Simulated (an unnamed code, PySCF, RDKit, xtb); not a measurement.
# CH4BrSi: a search for the lowest isomer, part 2 of 2

Task: start from the formula CH4BrSi (odd number of electrons), draw up candidate structures, narrow them down in stages, and characterise the one that lies lowest at 1000 K.

xtb, the unnamed code and PySCF; isolated molecules. The steps go on from the part before.

## 12. The ranking

Energies in kcal/mol from c389; G adds the thermal terms to the CCSD(T)/def2-SVP + MP2/def2-TZVPP - MP2/def2-SVP energy. The columns left of the relaxed level are at the tight-binding geometries.

| label | SMILES | spin | GFN2-xTB | HF/STO-3G | r2SCAN-D4/def2-SVP | r2SCAN-D4/def2-SVP, relaxed | HF/def2-SVP | MP2/def2-SVP | CCSD(T)/def2-SVP + MP2/def2-TZVPP - MP2/def2-SVP | G | share at equilibrium | T1 |
| --- | --- | --- | --- | --- | --- | --- | --- | --- | --- | --- | --- | --- |
| c389 | C[SiH]Br | doublet | 0.0 | 0.0 | 0.0 | 0.0 | 0.0 | 0.0 | 0.0 | 0.0 | 99.1 % | 0.009 |
| c409b | [CH2][SiH2]Br | doublet | 14.0 | 7.8 | 13.9 | 13.3 | 5.7 | 15.1 | 12.2 | 9.3 | 0.9 % | 0.009 |

Lowest found: c389, `C[SiH]Br`, a doublet of point group C1. Bond lengths: C1–Si3 1.877 Å, Br2–Si3 2.243 Å, Si3–H4 1.499 Å, C1–H5 1.103 Å, C1–H6 1.102 Å, C1–H7 1.100 Å. Angles: C1–Si3–Br2 109.8°, C1–Si3–H4 111.5°, Br2–Si3–H4 107.4°, Si3–C1–H5 110.3°, Si3–C1–H6 110.1°, Si3–C1–H7 111.2°, H5–C1–H6 108.4°, H5–C1–H7 108.3°, H6–C1–H7 108.5°.

```xyz
7

C    -0.4122   -0.0017    0.0858
Br    2.3595   -1.8478    0.6455
Si    0.5404   -1.4629   -0.6084
H     1.0074   -1.1979   -2.0075
H     0.2211    0.9015    0.0866
H    -1.3020    0.1982   -0.5330
H    -0.7411   -0.1946    1.1181
```

## 13. Density, orbitals and dipole (PBE0/def2-TZVPD)

input.yaml reads:

```yaml
crystal:
  periodic: [false, false, false]
  atoms:
    - symbol: C
      position_ang: [-0.412235, -0.001669, 0.085846]
    - symbol: Br
      position_ang: [2.359488, -1.847764, 0.645455]
    - symbol: Si
      position_ang: [0.540410, -1.462924, -0.608427]
    - symbol: H
      position_ang: [1.007419, -1.197948, -2.007502]
    - symbol: H
      position_ang: [0.221145, 0.901521, 0.086601]
    - symbol: H
      position_ang: [-1.302011, 0.198156, -0.533039]
    - symbol: H
      position_ang: [-0.741067, -0.194603, 1.118105]
basis:
  gaussian: {orbitals: def2-TZVPD}
total_charge: 0
magnetization: {spin_polarized: true, initial_magnetization: 1}
hamiltonian: {xc: {name: PBE0}}
output: {forces: true, orbitals: {seedname: orbitals}}
```

Started as:

```
$ dft run input.yaml --threads 2 --pin off --max-ram 4350MiB --events-out events.jsonl --progress --plain --runs-dir runs
```

Log (excerpt; [...] marks lines left out):

```text
Warning: RAYON_NUM_THREADS=2 ignored (pool sized by the plan → 2); use --threads N
Functional definition: PBE0
  name "PBE0"
[...]
1146 factors; their error is unknown
[...]
mean field -79014.34378499 eV, -2903.7235762527 hartree, gradient 2.1e-5 eV, S^2 0.752345; 0 other end points of the search recorded, 0 dependent functions left out
[...]
reference -79014.34382516 eV, -2903.7235777289 hartree; 30, 29 occupied and 143, 144 virtual orbitals, 1146 factors
Total energy: -79014.34382516 eV, -2903.7235777289 hartree
Atom 0 at    -0.412235    -0.001669     0.085846 Å, force    -0.079426     0.153263     0.083109 eV/Å
Atom 1 at     2.359488    -1.847764     0.645455 Å, force    -0.133514     0.033568    -0.111627 eV/Å
Atom 2 at     0.540410    -1.462924    -0.608427 Å, force     0.047775     0.135938     0.052262 eV/Å
Atom 3 at     1.007419    -1.197948    -2.007502 Å, force    -0.015480    -0.026375     0.124919 eV/Å
Atom 4 at     0.221145     0.901521     0.086601 Å, force    -0.159601    -0.253586    -0.007828 eV/Å
Atom 5 at    -1.302011     0.198156    -0.533039 Å, force     0.242560    -0.075051     0.149681 eV/Å
Atom 6 at    -0.741067    -0.194603     1.118105 Å, force     0.097686     0.032243    -0.290516 eV/Å
Dipole moment:    -0.325674     0.222945    -0.091117 e Å
```

It took 8.1 s on 2 threads of Arm Neoverse V1, shared host; peak memory 0.53 GiB.

## 14. Frequencies after a tight-binding relaxation (GFN2-xTB)

start.xyz reads:

```xyz
7
c389
C     -0.412235    -0.001669     0.085846
Br     2.359488    -1.847764     0.645455
Si     0.540410    -1.462924    -0.608427
H      1.007419    -1.197948    -2.007502
H      0.221145     0.901521     0.086601
H     -1.302011     0.198156    -0.533039
H     -0.741067    -0.194603     1.118105
```

Started as:

```
$ xtb start.xyz --gfn 2 --ohess tight --uhf 1
```

Log (excerpt; [...] marks lines left out):

```text
* xtb version 6.7.1
[...]
          :  # basis functions                  28          :
[...]
          :  # electrons                        19          :
[...]
          :  Hamiltonian                  GFN2-xTB          :
[...]
          :  net charge                          0          :
          :  unpaired electrons                  1          :
[...]
   *** convergence criteria satisfied after 13 iterations ***
[...]
   *** GEOMETRY OPTIMIZATION CONVERGED AFTER 5 ITERATIONS ***
[...]
   *** convergence criteria satisfied after 3 iterations ***
[...]
         ::                     SUMMARY                     ::
         :::::::::::::::::::::::::::::::::::::::::::::::::::::
         :: total energy              -9.973308295102 Eh    ::
         :: gradient norm              0.000695945726 Eh/a0 ::
         :: HOMO-LUMO gap              3.205668201725 eV    ::
         ::.................................................::
         :: SCC energy               -10.052715299628 Eh    ::
         :: -> isotropic ES            0.016578669357 Eh    ::
         :: -> anisotropic ES         -0.000536282570 Eh    ::
         :: -> anisotropic XC         -0.003694663999 Eh    ::
         :: -> dispersion             -0.004030997274 Eh    ::
         :: repulsion energy           0.079407004525 Eh    ::
         :: add. restraining           0.000000000000 Eh    ::
         :: total charge              -0.000000000000 e     ::
         :::::::::::::::::::::::::::::::::::::::::::::::::::::
[...]
        10        1.0000           -0.3155929              -8.5877 (HOMO)
        11                         -0.1977868              -5.3821 (LUMO)
[...]
     #   Z          covCN         q      C6AA      α(0)
     1   6          3.650    -0.179    24.372     7.091
     2  35          0.826    -0.267   192.254    22.355
     3  14          2.621     0.416   178.926    29.368
     4   1          0.919    -0.065     4.493     3.315
     5   1          0.925     0.033     2.540     2.492
     6   1          0.925     0.022     2.706     2.572
     7   1          0.925     0.041     2.441     2.443
[...]
          | TOTAL ENERGY               -9.973308295106 Eh   |
          | TOTAL ENTHALPY             -9.922151060383 Eh   |
          | TOTAL FREE ENERGY          -9.957678514082 Eh   |
          | GRADIENT NORM               0.000695969179 Eh/α |
[...]
```

## 15. Electronic excitations (TD-B3LYP/def2-SVPD)

input.py reads:

```python
from pyscf import gto, dft, tdscf

molecule = gto.M(
    atom='''
C       -0.412235      -0.001669       0.085846
Br       2.359488      -1.847764       0.645455
Si       0.540410      -1.462924      -0.608427
H        1.007419      -1.197948      -2.007502
H        0.221145       0.901521       0.086601
H       -1.302011       0.198156      -0.533039
H       -0.741067      -0.194603       1.118105
''',
    verbose=3,
    basis='def2-svpd',
    spin=1,
    charge=0,
    max_memory=3100,
)

mf = dft.UKS(molecule)
mf.xc = 'b3lyp'
mf = mf.density_fit(auxbasis='def2-universal-jkfit')
mf.grids.level = 2
mf.max_cycle = 100
mf.kernel()
if not mf.converged:
    mf = mf.newton().run(mf.mo_coeff, mf.mo_occ)

etot = mf.e_tot
print('Final energy', etot)

td = tdscf.TDA(mf)
td.nstates = 5
td.kernel()
td.analyze()
roots = td.e * 27.211386
osc = td.oscillator_strength()
print('state   eV      nm      f')
for i, (w, f) in enumerate(zip(roots, osc), 1):
    print('%3d %9.4f %8.1f %9.5f' % (i, w, 1239.842 / w, f))
```

Started as:

```
$ OMP_NUM_THREADS=2 python input.py
```

Log:

```text
WARN: HOMO -0.171302763325988 >= LUMO -0.17130276332599

converged SCF energy = -2903.78925787289  <S^2> = 0.75161678  2S+1 = 2.0016161
Final energy -2903.7892578728897
Excitation energies (eV)
[3.87847646 4.20622349 4.41370067 5.04813025 5.35282528]

** Excitation energies and oscillator strengths **
state   eV      nm      f
  1    3.8785    319.7   0.00286
  2    4.2062    294.8   0.01244
  3    4.4137    280.9   0.05269
  4    5.0481    245.6   0.03190
  5    5.3528    231.6   0.00555
```

The roots found:

| excited state | energy (eV) | strength |
| --- | --- | --- |
| 1 | 3.878 | 0.0029 |
| 2 | 4.206 | 0.0124 |
| 3 | 4.414 | 0.0527 |
| 4 | 5.048 | 0.0319 |
| 5 | 5.353 | 0.0056 |

## 16. The cation at the same geometry (PBE0/def2-TZVPD)

Changes to input.yaml since step 13:

```diff
@@ -19,5 +19,3 @@
   gaussian: {orbitals: def2-TZVPD}
-total_charge: 0
-magnetization: {spin_polarized: true, initial_magnetization: 1}
-hamiltonian: {xc: {name: PBE0}}
-output: {forces: true, orbitals: {seedname: orbitals}}
+total_charge: 1
+hamiltonian: {xc: pbe0}
```

Started as:

```
$ dft run input.yaml --threads 2 --pin off --max-ram 4350MiB --events-out events.jsonl --progress --plain --runs-dir runs
```

Log:

```text
Warning: RAYON_NUM_THREADS=2 ignored (pool sized by the plan → 2); use --threads N
Functional definition: PBE0
  name "PBE0"
  parameter a = 0.25
  parameter kappa = 0.804
  parameter beta = 0.06672455060314922
  exchange = (1 - a)*pbe_x(kappa = kappa, mu = beta*pi^2/3) + a*exact_x
  correlation = pbe_c(beta = beta)
1146 factors; their error is unknown
mean field evaluation 1: about -78996.1525 eV, gradient 6.4e1 eV
mean field evaluation 2: about -78984.3834 eV, gradient 8.0e1 eV
mean field evaluation 4: about -79005.7160 eV, gradient 4.4e0 eV
mean field evaluation 8: about -79005.7501 eV, gradient 1.8e-1 eV
mean field evaluation 16: about -79006.0611 eV, gradient 1.8e-4 eV
mean field -79006.06111031 eV, -2903.4191935723 hartree, gradient 4.0e-5 eV, S^2 0.000000; 0 other end points of the search recorded, 0 dependent functions left out
reference -79006.06114120 eV, -2903.4191947074 hartree; 29, 29 occupied and 144, 144 virtual orbitals, 1146 factors
Total energy: -79006.06114120 eV, -2903.4191947074 hartree
```

It took 3.6 s on 2 threads of Arm Neoverse V1, shared host.

Difference from the parent: 8.28 eV. Only this spin of the product was run; a higher spin can lie lower.

## 17. The anion at the same geometry (PBE0/def2-TZVPD)

input.yaml reads:

```yaml
crystal:
  periodic: [false, false, false]
  atoms:
    - {symbol: C, position_ang: [-0.412235, -0.001669, 0.085846]}
    - {symbol: Br, position_ang: [2.359488, -1.847764, 0.645455]}
    - {symbol: Si, position_ang: [0.540410, -1.462924, -0.608427]}
    - {symbol: H, position_ang: [1.007419, -1.197948, -2.007502]}
    - {symbol: H, position_ang: [0.221145, 0.901521, 0.086601]}
    - {symbol: H, position_ang: [-1.302011, 0.198156, -0.533039]}
    - {symbol: H, position_ang: [-0.741067, -0.194603, 1.118105]}
basis:
  gaussian: {orbitals: def2-TZVPD}
magnetization: {spin_polarized: false}
hamiltonian: {xc: {name: PBE0}}
total_charge: -1
scf: {lower_state_search: off}
```

Started as:

```
$ dft run input.yaml --threads 2 --pin off --max-ram 4350MiB --events-out events.jsonl --progress --plain --runs-dir runs
```

Log (excerpt; [...] marks lines left out):

```text
Warning: RAYON_NUM_THREADS=2 ignored (pool sized by the plan → 2); use --threads N
Functional definition: PBE0
  name "PBE0"
[...]
1146 factors; their error is unknown
[...]
mean field -79015.23239341 eV, -2903.7562320098 hartree, gradient 8.5e-6 eV, S^2 0.000000; 0 other end points of the search recorded, 0 dependent functions left out
reference -79015.23243284 eV, -2903.7562334585 hartree; 30, 30 occupied and 143, 143 virtual orbitals, 1146 factors
Total energy: -79015.23243284 eV, -2903.7562334585 hartree
Checks for a lower state left out: stability, starts, cluster_reference, orbital_swaps, neighbouring_geometries, increment
```

Wall time 2.1 s (2 threads of Arm Neoverse V1, shared host).

Parent less the species with the added electron: 0.89 eV.

## 18. The quartet at the same geometry (PBE0/def2-TZVPD)

input.yaml reads:

```yaml
crystal:
  periodic: [false, false, false]
  atoms:
    - symbol: C
      position_ang: [-0.412235, -0.001669, 0.085846]
    - symbol: Br
      position_ang: [2.359488, -1.847764, 0.645455]
    - symbol: Si
      position_ang: [0.540410, -1.462924, -0.608427]
    - symbol: H
      position_ang: [1.007419, -1.197948, -2.007502]
    - symbol: H
      position_ang: [0.221145, 0.901521, 0.086601]
    - symbol: H
      position_ang: [-1.302011, 0.198156, -0.533039]
    - symbol: H
      position_ang: [-0.741067, -0.194603, 1.118105]
basis:
  gaussian:
    orbitals: def2-TZVPD
magnetization:
  spin_polarized: true
  initial_magnetization: 3
hamiltonian:
  xc: {name: PBE0}
```

Started as:

```
$ dft run input.yaml --threads 2 --pin off --max-ram 4350MiB --events-out events.jsonl --progress --plain --runs-dir runs
```

Log:

```text
Warning: RAYON_NUM_THREADS=2 ignored (pool sized by the plan → 2); use --threads N
Functional definition: PBE0
  name "PBE0"
  parameter a = 0.25
  parameter kappa = 0.804
  parameter beta = 0.06672455060314922
  exchange = (1 - a)*pbe_x(kappa = kappa, mu = beta*pi^2/3) + a*exact_x
  correlation = pbe_c(beta = beta)
1146 factors; their error is unknown
mean field evaluation 1: about -78999.9662 eV, gradient 3.8e1 eV
mean field evaluation 2: about -78981.7814 eV, gradient 6.1e1 eV
mean field evaluation 4: about -79007.5125 eV, gradient 5.4e0 eV
mean field evaluation 8: about -79007.6795 eV, gradient 2.0e-1 eV
mean field evaluation 16: about -79007.9949 eV, gradient 4.8e-3 eV
mean field evaluation 32: about -79007.6443 eV, gradient 4.5e0 eV
mean field -79007.99493569 eV, -2903.4902603443 hartree, gradient 2.3e-5 eV, S^2 3.755787; 6 other end points of the search recorded, 0 dependent functions left out
reference -79007.99498106 eV, -2903.4902620116 hartree; 31, 28 occupied and 142, 145 virtual orbitals, 1146 factors
Total energy: -79007.99498106 eV, -2903.4902620116 hartree
```

Run time: 18 s. Hardware: 2 threads of Arm Neoverse V1, shared host; peak memory 0.56 GiB.

It lies 6.35 eV above the doublet.

## 19. Stability of the SCF solution (PBE0/def2-SVP)

run.py reads:

```python
from pyscf import gto, dft

molecule = gto.Mole()
molecule.atom = '''
C     -0.412235    -0.001669     0.085846
Br     2.359488    -1.847764     0.645455
Si     0.540410    -1.462924    -0.608427
H      1.007419    -1.197948    -2.007502
H      0.221145     0.901521     0.086601
H     -1.302011     0.198156    -0.533039
H     -0.741067    -0.194603     1.118105
'''
molecule.charge = 0
molecule.basis = 'def2-svp'
molecule.max_memory = 3100
molecule.spin = 1
molecule.verbose = 3
molecule.build()

calc0 = dft.UKS(molecule, xc='pbe0')
calc0 = calc0.density_fit(auxbasis='def2-universal-jkfit')
calc0.grids.level = 3
calc0.max_cycle = 100
calc0.kernel()
if not calc0.converged:
    calc0 = calc0.newton().run(calc0.mo_coeff, calc0.mo_occ)

energy = calc0.e_tot
print('E(%s) = %.9f' % ('PBE0', energy))
mo_i, mo_e, stable_i, stable_e = calc0.stability(internal=True, external=True, return_status=True)
print('stable: internal', stable_i, 'external', stable_e)
```

Started as:

```
$ OMP_NUM_THREADS=2 python run.py
```

Log:

```text
WARN: HOMO -0.170377752047755 >= LUMO -0.170377752047752

converged SCF energy = -2903.2643024074  <S^2> = 0.75171264  2S+1 = 2.0017119
E(PBE0) = -2903.264302407
<class 'pyscf.df.df_jk.DFUKS'> wavefunction is stable in the internal stability analysis
<class 'pyscf.df.df_jk.DFUKS'> wavefunction is stable in the real -> complex stability analysis
<class 'pyscf.df.df_jk.DFUKS'> wavefunction has an UHF/UKS -> GHF/GKS instability
stable: internal True external False
```

The stability test raises a flag; for an open shell a flag towards a general spinor solution can be the free rotation of the spin.

## 20. Results

What follows sums up all 2 parts.

| quantity | value |
| --- | --- |
| lowest structure found | C[SiH]Br, doublet, C1 |
| next finalist | [CH2][SiH2]Br, doublet, 9.3 kcal/mol higher in G |
| share at equilibrium, among the finalists | 99.1 % |
| funnel | 23 starts, 9 minima at GFN2-xTB, 6 screening runs, 3 relaxed, 2 ranked |
| harmonic wavenumbers, lowest and highest (r2SCAN-D4/def2-SVP) | 154 and 3155 cm⁻¹ |
| rotational constants, same geometry | 0.5608, 0.08324, 0.07436 cm⁻¹ |
| dipole moment (PBE0/def2-TZVPD) | 1.95 D |
| HOMO energy (highest over α and β) (PBE0/def2-TZVPD) | -6.18 eV |
| LUMO energy (lowest over α and β) (PBE0/def2-TZVPD) | -2.55 eV |
| lowest excitation (TD-B3LYP/def2-SVPD) | 3.88 eV (f = 0.003) |
| strongest of the states computed, same level | 4.41 eV (f = 0.053) |
| vertical ionisation energy (to the singlet cation) | 8.28 eV |
| vertical electron affinity | 0.89 eV |
| vertical quartet less doublet | +6.35 eV |

What this shows: `C[SiH]Br` comes out lowest. The margin of 9.3 kcal/mol over the next finalist is beyond the usual error of the last level; it says nothing of structures that weren't ranked. GFN2-xTB, HF/STO-3G, r2SCAN-D4/def2-SVP, r2SCAN-D4/def2-SVP, relaxed, HF/def2-SVP and MP2/def2-SVP already put its bonding pattern lowest among the structures in one piece. The stability test raises a flag; for an open shell a flag towards a general spinor solution can be the free rotation of the spin. The search is not exhaustive (a finite list of starts, one conformer a finalist), so a lower isomer can't be ruled out. Patterns outside the rules of the enumeration were met only by chance.
